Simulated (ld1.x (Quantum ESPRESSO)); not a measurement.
# Yb: generating and testing a PAW potential, part 2 of 2

Task: generate the file, and judge it by its errors in other configurations, its logarithmic derivatives, its ghosts and its cutoff.

ld1.x (Quantum ESPRESSO) 7.5; PBEsol, scalar-relativistic. Earlier steps stand in the parts before.

**3. Transferability test**

Yb.test.in

```
 &input
   title='Yb', zed=70., rel=1, dft='PBESOL', iswitch=2,
   config='[Xe] 4f14 5d0 6s2 6p0'
 /
 &test
   file_pseudo='Yb.UPF', nconf=8,
   configts(1)='4d10 4f14 5s2 5p6 5d0 6s2 6p0',
   configts(2)='4d10 4f14 5s2 5p6 5d0 6s1 6p0',
   configts(3)='4d10 4f14 5s2 5p6 5d0 6s0 6p0',
   configts(4)='4d10 4f13 5s2 5p6 5d0 6s0 6p0',
   configts(5)='4d10 4f14 5s2 5p6 5d1 6s1 6p0',
   configts(6)='4d10 4f14 5s2 5p6 5d0 6s1 6p1',
   configts(7)='4d10 4f14 5s2 5p6 5d0 6s0 6p1',
   configts(8)='4d10 4f13 5s2 5p6 5d0 6s2 6p0'
 /
```

Command:

```sh
ld1.x < Yb.test.in > Yb.test.out
```

Yb.test.out, the pseudopotential blocks, each with the warnings that came before it:

```text
     Warning: n=4, l=2 expected 1 nodes, found 0
     ---------------------- Testing the pseudopotential ----------------------

     Yb
     scalar relativistic calculation

     atomic number is 70.00   valence charge is 34.00
     dft =SLA  PW   PSX  PSC   lsd =0 sic =0 latt =0  beta=0.20 tr2=1.0E-14
     mesh =1269 r(mesh) =  99.63413 xmin = -7.00 dx = 0.01250

     n l     nl             e AE (Ry)        e PS (Ry)    De AE-PS (Ry)
     3 2     4D   1(10.00)      -13.06823      -13.06795       -0.00028
     4 3     4F   1(14.00)       -0.22488       -0.22459       -0.00029
     1 0     5S   1( 2.00)       -4.04038       -4.04069        0.00031
     2 1     5P   1( 6.00)       -2.01824       -2.01823       -0.00000
     4 2     5D   1( 0.00)       -0.04986       -0.04986        0.00000
     2 0     6S   1( 2.00)       -0.28930       -0.28942        0.00012
     3 1     6P   1( 0.00)       -0.07968       -0.07979        0.00011

     eps = 4.5E-15  iter = 29

     Etot =  -28110.876065 Ry,  -14055.438033 Ha, -382467.953163 eV
     Etotps = -1766.030453 Ry,    -883.015226 Ha,  -24028.068383 eV

     Ekin =    1790.066782 Ry,     895.033391 Ha,   24355.099309 eV
     Encl =   -4149.256798 Ry,   -2074.628399 Ha,  -56453.514682 eV
     Ehrt =    1169.963589 Ry,     584.981794 Ha,   15918.165555 eV
     Ecxc =    -576.804026 Ry,    -288.402013 Ha,   -7847.818565 eV
     (Ecc =     -44.567776 Ry,     -22.283888 Ha,    -606.375486 eV)

     ---------------------- End of pseudopotential test ----------------------

     ---------------------- Testing the pseudopotential ----------------------

     Yb
     [...]
     n l     nl             e AE (Ry)        e PS (Ry)    De AE-PS (Ry)
     3 2     4D   1(10.00)      -13.56229      -13.56184       -0.00045
     4 3     4F   1(14.00)       -0.72019       -0.71972       -0.00047
     1 0     5S   1( 2.00)       -4.54179       -4.54180        0.00001
     2 1     5P   1( 6.00)       -2.51872       -2.51860       -0.00012
     4 2     5D   1( 0.00)       -0.47562       -0.47562        0.00000
     2 0     6S   1( 1.00)       -0.68059       -0.68061        0.00002
     3 1     6P   1( 0.00)       -0.40311       -0.40311       -0.00000

     eps = 9.3E-15  iter = 21

     Etot =  -28110.395071 Ry,  -14055.197535 Ha, -382461.408896 eV
     Etotps = -1765.549082 Ry,    -882.774541 Ha,  -24021.519005 eV
     dEtot_ae =       0.480995 Ry
     dEtot_ps =       0.481370 Ry,   Delta E=      -0.000376 Ry

     [...]
     ---------------------- End of pseudopotential test ----------------------

     ---------------------- Testing the pseudopotential ----------------------

     Yb
     [...]
     n l     nl             e AE (Ry)        e PS (Ry)    De AE-PS (Ry)
     3 2     4D   1(10.00)      -14.13898      -14.13635       -0.00263
     4 3     4F   1(14.00)       -1.29810       -1.29512       -0.00298
     1 0     5S   1( 2.00)       -5.12795       -5.12647       -0.00148
     2 1     5P   1( 6.00)       -3.10080       -3.09876       -0.00204
     4 2     5D   1( 0.00)       -0.97780       -0.97780        0.00000
     2 0     6S   1( 0.00)       -1.10689       -1.10669       -0.00020
     3 1     6P   1( 0.00)       -0.75592       -0.75595        0.00003

     eps = 2.1E-15  iter = 31

     Etot =  -28109.503842 Ry,  -14054.751921 Ha, -382449.283110 eV
     Etotps = -1764.657557 Ry,    -882.328778 Ha,  -24009.389184 eV
     dEtot_ae =       1.372224 Ry
     dEtot_ps =       1.372896 Ry,   Delta E=      -0.000672 Ry

     [...]
     ---------------------- End of pseudopotential test ----------------------

     Warning: n=1, l=0 expected 0 nodes, found 1
     Warning: n=2, l=0 expected 1 nodes, found 2
     Warning: n=2, l=1 expected 0 nodes, found 2
     Warning: n=3, l=2 expected 0 nodes, found 1
     ---------------------- Testing the pseudopotential ----------------------

     Yb
     [...]
     n l     nl             e AE (Ry)        e PS (Ry)    De AE-PS (Ry)
     3 2     4D   1(10.00)      -15.55910      -15.50584       -0.05326  !
     4 3     4F   1(13.00)       -2.64933       -2.59121       -0.05812  !
     1 0     5S   1( 2.00)       -6.30877       -6.25683       -0.05194  !
     2 1     5P   1( 6.00)       -4.20068       -4.16386       -0.03682  !
     4 2     5D   1( 0.00)       -1.83833       -1.83833        0.00000
     2 0     6S   1( 0.00)       -1.76671       -2.03007        0.26336  !
     3 1     6P   1( 0.00)       -1.31074       -1.32110        0.01036  !

     eps = 2.3E-15  iter = 43

     Etot =  -28107.546796 Ry,  -14053.773398 Ha, -382422.656151 eV
     Etotps = -1762.744449 Ry,    -881.372224 Ha,  -23983.360021 eV
     dEtot_ae =       3.329269 Ry
     dEtot_ps =       3.286004 Ry,   Delta E=       0.043265 Ry

     [...]
     ---------------------- End of pseudopotential test ----------------------

     Warning: convergence not achieved
     ---------------------- Testing the pseudopotential ----------------------

     Yb
     [...]
     n l     nl             e AE (Ry)        e PS (Ry)    De AE-PS (Ry)
     3 2     4D   1(10.00)      -13.05080      -13.98271        0.93191  !
     4 3     4F   1(14.00)       -0.20610       -1.14149        0.93539  !
     1 0     5S   1( 2.00)       -4.01668       -4.97218        0.95550  !
     2 1     5P   1( 6.00)       -1.99827       -2.94498        0.94671  !
     4 2     5D   1( 1.00)       -0.05172       -0.05172        0.00000
     2 0     6S   1( 1.00)       -0.29221       -0.10448       -0.18773  !
     3 1     6P   1( 0.00)       -0.09111       -0.07302       -0.01809  !

     eps = 5.4E-07  iter =201

     Etot =  -28110.635980 Ry,  -14055.317990 Ha, -382464.686638 eV
     Etotps = -1764.838162 Ry,    -882.419081 Ha,  -24011.846446 eV
     dEtot_ae =       0.240085 Ry
     dEtot_ps =       1.192290 Ry,   Delta E=      -0.952205 Ry

     [...]
     ---------------------- End of pseudopotential test ----------------------

     ---------------------- Testing the pseudopotential ----------------------

     Yb
     [...]
     n l     nl             e AE (Ry)        e PS (Ry)    De AE-PS (Ry)
     3 2     4D   1(10.00)      -13.18406      -13.17705       -0.00701  !
     4 3     4F   1(14.00)       -0.34163       -0.33418       -0.00745  !
     1 0     5S   1( 2.00)       -4.16181       -4.15838       -0.00343
     2 1     5P   1( 6.00)       -2.13865       -2.13318       -0.00547  !
     4 2     5D   1( 0.00)       -0.12909       -0.12909        0.00000
     2 0     6S   1( 1.00)       -0.35452       -0.35417       -0.00035
     3 1     6P   1( 1.00)       -0.13167       -0.13202        0.00035

     eps = 4.6E-15  iter = 31

     Etot =  -28110.659875 Ry,  -14055.329938 Ha, -382465.011745 eV
     Etotps = -1765.814868 Ry,    -882.907434 Ha,  -24025.135209 eV
     dEtot_ae =       0.216190 Ry
     dEtot_ps =       0.215584 Ry,   Delta E=       0.000606 Ry

     [...]
     ---------------------- End of pseudopotential test ----------------------

     ---------------------- Testing the pseudopotential ----------------------

     Yb
     [...]
     n l     nl             e AE (Ry)        e PS (Ry)    De AE-PS (Ry)
     3 2     4D   1(10.00)      -13.67140      -13.65749       -0.01391  !
     4 3     4F   1(14.00)       -0.83007       -0.81575       -0.01432  !
     1 0     5S   1( 2.00)       -4.65647       -4.64955       -0.00692  !
     2 1     5P   1( 6.00)       -2.63124       -2.62086       -0.01038  !
     4 2     5D   1( 0.00)       -0.55556       -0.55556        0.00000
     2 0     6S   1( 0.00)       -0.74037       -0.73948       -0.00089
     3 1     6P   1( 1.00)       -0.46202       -0.46309        0.00107

     eps = 8.3E-15  iter = 24

     Etot =  -28110.117360 Ry,  -14055.058680 Ha, -382457.630446 eV
     Etotps = -1765.273015 Ry,    -882.636508 Ha,  -24017.762922 eV
     dEtot_ae =       0.758706 Ry
     dEtot_ps =       0.757437 Ry,   Delta E=       0.001268 Ry

     [...]
     ---------------------- End of pseudopotential test ----------------------

     ---------------------- Testing the pseudopotential ----------------------

     Yb
     [...]
     n l     nl             e AE (Ry)        e PS (Ry)    De AE-PS (Ry)
     3 2     4D   1(10.00)      -14.26908      -14.40146        0.13238  !
     4 3     4F   1(13.00)       -1.36122       -1.46149        0.10026  !
     1 0     5S   1( 2.00)       -5.02011       -5.02844        0.00833  !
     2 1     5P   1( 6.00)       -2.92605       -2.96906        0.04301  !
     4 2     5D   1( 0.00)       -0.68753       -0.68753        0.00000
     2 0     6S   1( 2.00)       -0.80595       -0.80012       -0.00584  !
     3 1     6P   1( 0.00)       -0.48006       -0.48252        0.00246

     eps = 8.4E-15  iter = 73

     Etot =  -28110.106180 Ry,  -14055.053090 Ha, -382457.478335 eV
     Etotps = -1765.255503 Ry,    -882.627752 Ha,  -24017.524659 eV
     dEtot_ae =       0.769886 Ry
     dEtot_ps =       0.774949 Ry,   Delta E=      -0.005064 Ry

     [...]
     ---------------------- End of pseudopotential test ----------------------
```

1 test gave no usable energy difference (4d10 4f14 5s2 5p6 5d1 6s1 6p0).

Excitation and ionisation energies from 4d10 4f14 5s2 5p6 5d0 6s2 6p0, with the error of the potential. A star marks tests that logged a warning. The frozen-core shift comes from a second all-electron run, not shown, with the core orbitals held at their reference shape; it is that run's ΔE less the relaxed one.

```tsv
valence configuration	charge	ΔE all-electron (eV)	error AE − PS (meV)	frozen-core shift (meV)
4d10 4f14 5s2 5p6 5d0 6s1 6p0	+1	6.544	-5.1	+3.7
4d10 4f14 5s2 5p6 5d0 6s0 6p0	+2	18.670	-9.1	+9.6
4d10 4f13 5s2 5p6 5d0 6s0 6p0 *	+3	45.297	+589	n/a
4d10 4f14 5s2 5p6 5d0 6s1 6p1	0	2.941	+8.2	n/a
4d10 4f14 5s2 5p6 5d0 6s0 6p1	+1	10.323	+17	n/a
4d10 4f13 5s2 5p6 5d0 6s2 6p0	+1	10.475	-69	n/a
```

**4. Does it scatter like the atom?**

Taken from the files of the generation run. The phase is arctan(r·u′/u) with u = r·R, unwrapped, with energies in Ry. A pole is an energy at which the radial function vanishes at the test radius. The pseudo phase is shifted by a multiple of π to meet the all-electron one at the reference energy. Levels narrower than the energy grid can be missing from the poles. Left out: s, p, where the overlap operator is not positive , so their phases aren't trusted. The last column is the largest difference on the grid between −1 and +1 Ry.

| channel | radius (bohr) | reference (Ry) | poles AE | poles PS | window around the reference with phases within 0.05 rad (Ry) | largest difference near zero (rad) |
| --- | --- | --- | --- | --- | --- | --- |
| d | 2.30 | -0.05 | -13.06, 1.81 | -13.06, 1.80 | the whole range | 0.000 |
| f | 2.30 | -0.22 | -0.15 | -0.15 | the whole range | 0.001 |

Phases (rad) along the scan:

| E (Ry) | f AE | f PS | d AE | d PS |
| --- | --- | --- | --- | --- |
| -15.00 | 1.462 | 1.462 | 1.458 | 1.458 |
| -14.04 | 1.459 | 1.459 | 1.454 | 1.454 |
| -13.08 | 1.455 | 1.455 | 1.445 | 1.445 |
| -12.12 | 1.451 | 1.451 | -1.697 | -1.697 |
| -11.16 | 1.447 | 1.447 | -1.702 | -1.702 |
| -10.20 | 1.441 | 1.441 | -1.709 | -1.709 |
| -9.24 | 1.436 | 1.436 | -1.716 | -1.716 |
| -8.28 | 1.429 | 1.429 | -1.724 | -1.724 |
| -7.32 | 1.421 | 1.421 | -1.735 | -1.735 |
| -6.36 | 1.412 | 1.412 | -1.747 | -1.747 |
| -5.40 | 1.400 | 1.400 | -1.764 | -1.764 |
| -4.44 | 1.386 | 1.386 | -1.786 | -1.786 |
| -3.48 | 1.368 | 1.368 | -1.817 | -1.817 |
| -2.52 | 1.343 | 1.343 | -1.869 | -1.869 |
| -1.56 | 1.302 | 1.302 | -1.975 | -1.975 |
| -0.60 | 1.178 | 1.178 | -2.338 | -2.338 |
| 0.36 | -1.872 | -1.872 | -4.081 | -4.081 |
| 1.32 | -2.071 | -2.071 | -4.623 | -4.623 |
| 2.28 | -2.650 | -2.653 | -4.774 | -4.774 |
| 3.24 | -4.038 | -4.042 | -4.879 | -4.881 |
| 4.20 | -4.491 | -4.493 | -5.018 | -5.024 |

**5. Plane-wave convergence, by spherical Bessel functions**

This step uses the generator's waves and projectors in a separate script. Basis: spherical Bessel functions vanishing at 20 bohr, q² up to the cutoff; potential fixed at the reference.

No cutoffs are read. The overlap operator is not positive in s, p (lowest eigenvalue -1.117), so the test is not defined there. The ghost test is not conclusive.

**6. Results**

This closing draws on all 2 parts.

| quantity | value |
| --- | --- |
| cutoffs | not determined |
| bound ghosts | not determined |
| largest test error (AE − PS) | +589 meV, for 4d10 4f13 5s2 5p6 5d0 6s0 6p0 (one of 3 tests with a warning) (1 test unsolved) |
| largest phase difference near zero energy, channels read | 0.001 rad |
| lowest eigenvalue of the overlap (Bessel basis) | -1.117 (s) |

What this shows: The overlap operator is not positive definite in s, p, so a plane-wave run would break down once the basis is large enough. The worst unpolarised test, 4d10 4f13 5s2 5p6 5d0 6s0 6p0, is off by 589 meV on 45.3 eV; by total energies transferability rates as poor. That test lies far up in energy; among those under 40 eV, nearer to bonding, the largest error is 69 meV. Of the tests 1 gave no usable energy difference, which is a warning in itself. No cutoffs are read. Ghosts could not be judged. Near zero energy the phases of the channels with partial waves that could be evaluated agree within 0.001 rad. These are tests on the free atom; a crystal test is still owed.

Run time: the calculation behind this took 7.8 s of wall time on one thread of Arm Neoverse V1. The machine was shared, so the time is rough.
